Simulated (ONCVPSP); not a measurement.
# Pseudopotential generation for gold: ONCV, PBE

Aim: build the potential from the settings below, then test how well it stands in for the atom: other configurations, scattering, ghost states and the plane-wave cutoff that it needs.

The numbers are computed with ONCVPSP 4.0.1 (PBE, scalar-relativistic, spin-unpolarised reference atom).

### 1 The atom and the settings

Typed settings, in words:

- element: gold (Au, Z = 79)
- type: optimised norm-conserving Vanderbilt (ONCV)
- frozen core: [Kr] 4d10 4f14 5s2
- valence charge: 17
- reference configuration: 5p6 5d10 6s1
- partial waves: 6s: rc 1.90 bohr, ncon 4, nbas 7, qcut 3.8 1/bohr, 2 projectors, debl 3.3 Ha; 5p: rc 1.80 bohr, ncon 5, nbas 8, qcut 6.7 1/bohr, 1 projector; 5d: rc 1.90 bohr, ncon 4, nbas 9, qcut 9.9 1/bohr, 2 projectors, debl 0.9 Ha
- local potential: polynomial inside 1.45 bohr (lpopt 5, dvloc0 0 Ha)
- core correction: not asked for

The nodes and maxima of the atom's own shells, from an earlier all-electron run, set the scale for the radii.

All-electron outer shells of the reference configuration (PBE, scalar-relativistic, ld1.x):

```
shell  level (eV)  outermost node (bohr)  outermost maximum (bohr)
   4f      -81.12                      –                      0.37
   5p      -59.78                   0.52                      0.96
   5d       -6.88                   0.56                      1.21
   6s       -5.76                   1.11                      2.32
   6p       -0.77                   1.32                      3.64
```

### 2 Generation

Contents of Au.dat:

```
# ATOM AND REFERENCE CONFIGURATION
# atsym  z   nc   nv     iexc    psfile
  Au 79.00   11    3        4      upf
#
#   n    l    f
    1    0    2.00
    2    0    2.00
    2    1    6.00
    3    0    2.00
    3    1    6.00
    3    2   10.00
    4    0    2.00
    4    1    6.00
    4    2   10.00
    4    3   14.00
    5    0    2.00
    5    1    6.00
    5    2   10.00
    6    0    1.00
#
# PSEUDOPOTENTIAL AND OPTIMIZATION
# lmax
    2
#
#   l,   rc,      ep,       ncon, nbas, qcut
    0    1.90    0.00    4    7    3.80
    1    1.80    0.00    5    8    6.70
    2    1.90    0.00    4    9    9.90
#
# LOCAL POTENTIAL
# lloc, lpopt,  rc(5),   dvloc0
    4    5    1.45    0.00
#
# VANDERBILT-KLEINMAN-BYLANDER PROJECTORs
# l, nproj, debl
    0    2    3.30
    1    1    2.10
    2    2    0.90
#
# MODEL CORE CHARGE
# icmod, fcfact, rcfact
    0    0.00    0.00
#
# LOG DERIVATIVE ANALYSIS
# epsh1, epsh2, depsh
   -4.00    5.00    0.02
#
# OUTPUT GRID
# rlmax, drl
    6.00    0.01
#
# TEST CONFIGURATIONS
# ncnf
    4
# nvcnf
#   n    l    f
    3
    5    1    6.00
    5    2   10.00
    6    0    0.00
#
    3
    5    1    6.00
    5    2    9.00
    6    0    0.00
#
    3
    5    1    6.00
    5    2    8.00
    6    0    0.00
#
    3
    5    1    6.00
    5    2    9.00
    6    0    2.00
#
```

Launch:

```console
$ oncvpsp.x < Au.dat > Au.out
```

What the program wrote to Au.out (without the consistency checks and plot data):

```text
ONCVPSP  (Optimized Norm-Conservinng Vanderbilt PSeudopotential)
scalar-relativistic version 4.0.1

#   n    l    f        energy (Ha)
    1    0    2.00    -2.9689259E+03
    2    0    2.00    -5.2382240E+02
    2    1    6.00    -4.5276778E+02
    3    0    2.00    -1.2363495E+02
    3    1    6.00    -1.0302982E+02
    3    2   10.00    -8.1043342E+01
    4    0    2.00    -2.6835011E+01
    4    1    6.00    -2.0080110E+01
    4    2   10.00    -1.1976524E+01
    4    3   14.00    -2.9811731E+00
    5    0    2.00    -3.9824900E+00
    5    1    6.00    -2.1969617E+00
    5    2   10.00    -2.5273410E-01
    6    0    1.00    -2.1176012E-01

Reference configufation results
  iterations    27
  all-electron total energy (Ha)   -1.90118705D+04

Begin loop to  construct optimized pseudo wave functions
and semi-local pseudopoentials for all angular momenta

   Wellstate for l =  0  n =  8
     eigenvalue =   3.0882
     asymptotic potential =   3.5882
     half-point radius =  3.5418

Calculating optimized projector #   1

 for l=   0

    Fraction of norm inside rc  0.170618
    Optimizing pswf for qcut=   3.80 a_B^-1,  ecut=   7.22 Ha
    Residual kinetic energy error=  1.34D-03 Ha

    Energy error per electron        Cutoff
         Ha          eV             Ha
         0.01000     0.27211        2.89
         0.00100     0.02721       12.55
         0.00010     0.00272       32.42
         0.00001     0.00027       46.15

Calculating optimized projector #   2

 for l=   0

    Fraction of norm inside rc  0.115618
    Optimizing pswf for qcut=   3.80 a_B^-1,  ecut=   7.22 Ha
    Residual kinetic energy error=  6.37D-03 Ha

    Energy error per electron        Cutoff
         Ha          eV             Ha
         0.01000     0.27211        6.96
         0.00100     0.02721       10.16
         0.00010     0.00272       35.04
         0.00001     0.00027       46.40

Calculating optimized projector #   1

 for l=   1

    Fraction of norm inside rc  0.959554
    Optimizing pswf for qcut=   6.70 a_B^-1,  ecut=  22.43 Ha
    Residual kinetic energy error=  4.67D-05 Ha

    Energy error per electron        Cutoff
         Ha          eV             Ha
         0.01000     0.27211       12.02
         0.00100     0.02721       14.86
         0.00010     0.00272       17.55
         0.00001     0.00027       55.82

   Wellstate for l =  2  n =  6
     eigenvalue =   0.6473
     asymptotic potential =   1.1473
     half-point radius =  4.2502

Calculating optimized projector #   1

 for l=   2

    Fraction of norm inside rc  0.727708
    Optimizing pswf for qcut=   9.90 a_B^-1,  ecut=  49.04 Ha
    Residual kinetic energy error=  1.84D-09 Ha

    Energy error per electron        Cutoff
         Ha          eV             Ha
         0.01000     0.27211       17.03
         0.00100     0.02721       22.74
         0.00010     0.00272       28.07
         0.00001     0.00027       32.88

Calculating optimized projector #   2

 for l=   2

    Fraction of norm inside rc  0.123026
    Optimizing pswf for qcut=   9.90 a_B^-1,  ecut=  49.04 Ha
    Residual kinetic energy error=  3.49D-10 Ha

    Energy error per electron        Cutoff
         Ha          eV             Ha
         0.01000     0.27211       14.67
         0.00100     0.02721       20.42
         0.00010     0.00272       25.70
         0.00001     0.00027       30.41

Construct Vanderbilt / Kleinmman-Bylander projectors

B matrix Hermiticity error, ll=   0
   1   2   -2.2986E-04

  Orthonormal projector coefficients  6.6765E+00  4.1096E+00

B matrix Hermiticity error, ll=   2
   1   2    1.0819E-04

  Orthonormal projector coefficients  1.8300E+00  2.1815E-01

Pseudoatom total energy -102.296451

Diagnostic tests using Vanderbilt-Kleinman-Bylander pseudopotentials
  1 or more projectors used as specified by nproj input data

   l    rcore       rmatch      e in        delta e   norm test  slope test

   0   1.9075865   1.9655050  -0.2117601   0.0000004   1.0000406   1.0000324
run_diag: lschvkbbe ERROR   2   2   0  60  3.08823988E+00  2.72941590E+00
   0   1.9075865   1.9655050   3.0882399  -0.3588240   0.6124641   1.0735021

   1   1.8076004   1.8624830  -2.1969617   0.0000002   1.0000011   0.9999952

   2   1.9075865   1.9655050  -0.2527341   0.0000020   1.0001037   1.0001198
   2   1.9075865   1.9655050   0.6472659   0.0000119   1.0002642   1.0002642

 Testing for bound ghosts
   n   l    E NL Schr. Eq   E Basis Diag.   E Cutoff

       0                       -2.731503     50.97  WARNING - GHOST(-)
   1   0       -0.211760       -0.196096     50.97

   2   1       -2.196961       -2.196960     68.81

   3   2       -0.252732       -0.251702    121.88

 Testing for highly-localized positive-energy ghosts
       l    <radius>/rc     E Basis Diag.   E Cutoff

       0        0.929493        8.712309     50.97  WARNING - GHOST(+)

Test configuration 0

   n   l     f        eae           eps        diff
   1   0  2.0000-2968.92589778
   2   0  2.0000 -523.82239757
   2   1  6.0000 -452.76777819
   3   0  2.0000 -123.63495332
   3   1  6.0000 -103.02982059
   3   2 10.0000  -81.04334170
   4   0  2.0000  -26.83501075
   4   1  6.0000  -20.08010982
   4   2 10.0000  -11.97652401
   4   3 14.0000   -2.98117312
   5   0  2.0000   -3.98249004
   5   1  6.0000   -2.19696170   -2.19696147    2.35D-07
   5   2 10.0000   -0.25273410   -0.25273209    2.01D-06
   6   0  1.0000   -0.21176012   -0.21175969    4.38D-07

    Total energies and differences
      AE_ref= -1.90118705D+04  AE_tst= -1.90118705D+04  dif=  0.00D+00
      PS_ref= -1.02296451D+02  PS_tst= -1.02296451D+02  dif=  1.71D-13
      PSP excitation error= -1.71D-13

Test configuration 1

   n   l     f        eae           eps        diff
   1   0  2.0000-2969.23845579
   2   0  2.0000 -524.13205489
   2   1  6.0000 -453.07748944
   3   0  2.0000 -123.94533868
   3   1  6.0000 -103.34021348
   3   2 10.0000  -81.35347159
   4   0  2.0000  -27.14592613
   4   1  6.0000  -20.39101133
   4   2 10.0000  -12.28732625
   4   3 14.0000   -3.29206627
   5   0  2.0000   -4.29519845
   5   1  6.0000   -2.51159431   -2.50909936    2.49D-03
   5   2 10.0000   -0.56330305   -0.56293440    3.69D-04

    Total energies and differences
      AE_ref= -1.90118705D+04  AE_tst= -1.90115247D+04  dif=  3.46D-01
      PS_ref= -1.02296451D+02  PS_tst= -1.01950193D+02  dif=  3.46D-01
      PSP excitation error= -4.90D-04

Test configuration 2

   n   l     f        eae           eps        diff
   1   0  2.0000-2969.72618425
   2   0  2.0000 -524.62115712
   2   1  6.0000 -453.56656093
   3   0  2.0000 -124.43344283
   3   1  6.0000 -103.82830940
   3   2 10.0000  -81.84179869
   4   0  2.0000  -27.63340372
   4   1  6.0000  -20.87845512
   4   2 10.0000  -12.77477372
   4   3 14.0000   -3.77917787
   5   0  2.0000   -4.77767282
   5   1  6.0000   -2.98759060   -2.98512403    2.47D-03
   5   2  9.0000   -1.00452237   -1.00390497    6.17D-04

    Total energies and differences
      AE_ref= -1.90118705D+04  AE_tst= -1.90107453D+04  dif=  1.13D+00
      PS_ref= -1.02296451D+02  PS_tst= -1.01171191D+02  dif=  1.13D+00
      PSP excitation error= -9.49D-05

Test configuration 3

psatom: WARNING lschvkbb convergence error n,l,iter=   1   0  46
ea(ii),et,emin,emax -1.043473E+00 -1.069114E+00 -1.069114E+00 -1.069114E+00
run_config: WARNING for fully non-local PS atom, stg. 1
 WARNING no output for configuration 4

Test configuration 4

   n   l     f        eae           eps        diff
   1   0  2.0000-2969.03513979
   2   0  2.0000 -523.93611474
   2   1  6.0000 -452.88139044
   3   0  2.0000 -123.74750593
   3   1  6.0000 -103.14235929
   3   2 10.0000  -81.15630012
   4   0  2.0000  -26.94680626
   4   1  6.0000  -20.19192958
   4   2 10.0000  -12.08849964
   4   3 14.0000   -3.09291923
   5   0  2.0000   -4.08990304
   5   1  6.0000   -2.29800824   -2.30206874   -4.06D-03
   5   2  9.0000   -0.32888943   -0.33011924   -1.23D-03
   6   0  2.0000   -0.24486425   -0.24402509    8.39D-04

    Total energies and differences
      AE_ref= -1.90118705D+04  AE_tst= -1.90118083D+04  dif=  6.22D-02
      PS_ref= -1.02296451D+02  PS_tst= -1.02233439D+02  dif=  6.30D-02
      PSP excitation error= -8.00D-04
```

Run time: 3.2 s. Hardware: 1 thread, shared host.

All-electron and pseudo partial waves u(r) = r·R(r), from the program's wave files:

```tsv
r (bohr)	5d AE	5d PS	6s AE	6s PS
0.095	0.2707	0.0024	-0.0609	0.0052
0.190	0.0129	0.0187	-0.0426	0.0103
0.285	-0.3414	0.0590	0.1770	0.0161
0.380	-0.3965	0.1282	0.1509	0.0237
0.475	-0.2273	0.2238	-0.0195	0.0350
0.570	0.0275	0.3383	-0.1866	0.0519
0.665	0.2799	0.4601	-0.2842	0.0752
0.760	0.4910	0.5773	-0.3045	0.1050
0.855	0.6495	0.6793	-0.2630	0.1399
0.950	0.7575	0.7592	-0.1810	0.1780
1.045	0.8227	0.8141	-0.0773	0.2177
1.140	0.8542	0.8443	0.0338	0.2582
1.235	0.8604	0.8528	0.1428	0.2997
1.330	0.8487	0.8439	0.2439	0.3431
1.425	0.8246	0.8220	0.3340	0.3891
1.520	0.7925	0.7913	0.4118	0.4374
1.615	0.7555	0.7550	0.4772	0.4863
1.710	0.7158	0.7157	0.5308	0.5328
1.805	0.6752	0.6752	0.5734	0.5735
1.900	0.6348	0.6347	0.6062	0.6062
1.995	0.5951	0.5951	0.6303	0.6303
2.090	0.5569	0.5568	0.6469	0.6468
2.185	0.5203	0.5202	0.6568	0.6568
2.280	0.4855	0.4855	0.6612	0.6611
2.375	0.4527	0.4526	0.6607	0.6607
2.470	0.4217	0.4217	0.6563	0.6562
```

### 3 Transferability, from the output's test configurations

1 test gave no usable energy difference (5p6 5d8 6s0).

Energies count from the reference configuration 5p6 5d10 6s1; the error is all-electron less pseudo.

```tsv
valence configuration	charge	ΔE all-electron (eV)	error AE − PS (meV)
5p6 5d10 6s0	+1	9.409	-13
5p6 5d9 6s0	+2	30.617	-2.6
5p6 5d9 6s2	0	1.693	-22
```

### 4 Logarithmic derivatives

Taken from the files of the generation run. The phase is arctan(r·R′/R) of the radial function R, unwrapped, with energies in Ha. A pole is an energy at which the radial function vanishes at the test radius. The pseudo phase is shifted by a multiple of π to meet the all-electron one at the reference energy. Levels narrower than the energy grid can be missing from the poles. The last column is the largest difference on the grid between −0.5 and +0.5 Ha.

```tsv
channel	radius (bohr)	reference (Ha)	poles AE	poles PS	window around the reference with phases within 0.05 rad (Ha)	largest difference near zero (rad)
s	1.93	-0.21	-3.92, 3.19	-2.69, 3.19	above -2.3	0.001
p	1.83	-2.20	-1.91	-1.91, 4.72	below 0.5	0.033
d	1.93	-0.25	0.46	0.46	the whole range	0.000
```

Phases (rad) along the scan:

```tsv
E (Ha)	p AE	p PS	d AE	d PS
-3.98	1.251	1.251	1.337	1.337
-3.50	1.179	1.178	1.315	1.315
-3.02	0.996	0.995	1.286	1.286
-2.54	-0.193	-0.196	1.244	1.244
-2.06	-1.478	-1.478	1.178	1.178
-1.58	-1.686	-1.687	1.056	1.056
-1.10	-1.791	-1.793	0.737	0.737
-0.62	-1.886	-1.891	-0.395	-0.395
-0.14	-2.007	-2.019	-1.274	-1.274
0.34	-2.207	-2.240	-1.531	-1.531
0.82	-2.609	-2.712	-1.665	-1.665
1.30	-3.353	-3.533	-1.778	-1.778
1.78	-3.976	-4.097	-1.921	-1.921
2.26	-4.274	-4.351	-2.186	-2.186
2.74	-4.425	-4.483	-2.867	-2.869
3.22	-4.515	-4.564	-3.842	-3.845
3.70	-4.575	-4.622	-4.263	-4.265
4.18	-4.619	-4.668	-4.436	-4.438
4.66	-4.654	-4.707	-4.528	-4.530
```

### 5 Convergence and ghost test

Read off the output, the cutoffs (Ha) at which the residual kinetic energy of the hardest occupied pseudo-wave falls to 1 and 0.1 mHa per electron: 23 Ha and 32 Ha.

The program's own ghost test: GHOST(-) flagged for s at -74.3 eV; GHOST(+) flagged for s at 237.1 eV.

Cutoff (Ha) at which the first wave of each channel reaches a given error (Ha per electron):

```tsv
error	s	p	d
1.0e-02	2.9	12.0	17.0
3.2e-03	3.9	13.4	19.9
1.0e-03	12.5	14.9	22.7
3.2e-04	28.1	16.2	25.5
1.0e-04	32.4	17.6	28.1
3.2e-05	35.6	34.1	30.4
1.0e-05	46.1	55.8	32.9
```

### 6 What came out

```
                                                quantity                                       value
  cutoffs for 1 and 0.1 mHa per electron, occupied waves                             23 Ha and 32 Ha
                                            bound ghosts                              s at -74.33 eV
                                          GHOST(+) flags                                 s at 237 eV
                            largest test error (AE − PS)  -22 meV, for 5p6 5d9 6s2 (1 test unsolved)
largest phase difference near zero energy, channels read                                   0.033 rad
```

**Reading.** A bound ghost (s) makes it unfit for use: electrons can fall into a state that the atom doesn't have. The worst unpolarised test, 5p6 5d9 6s2, is off by 22 meV on 1.7 eV; by total energies transferability rates as good where solved. Atomic tests can pass in spite of a ghost, since they solve only for the levels asked. Of the tests 1 gave no usable energy difference, which is a warning in itself. The potential is of middling hardness: the looser tolerance needs 23 Ha. At the looser tolerance the 5d wave is the slowest; 5p needs 15 Ha. Near zero energy the largest phase difference among the channels read is 0.03 rad, in the p channel. The program also flags highly localised states, GHOST(+) (s).
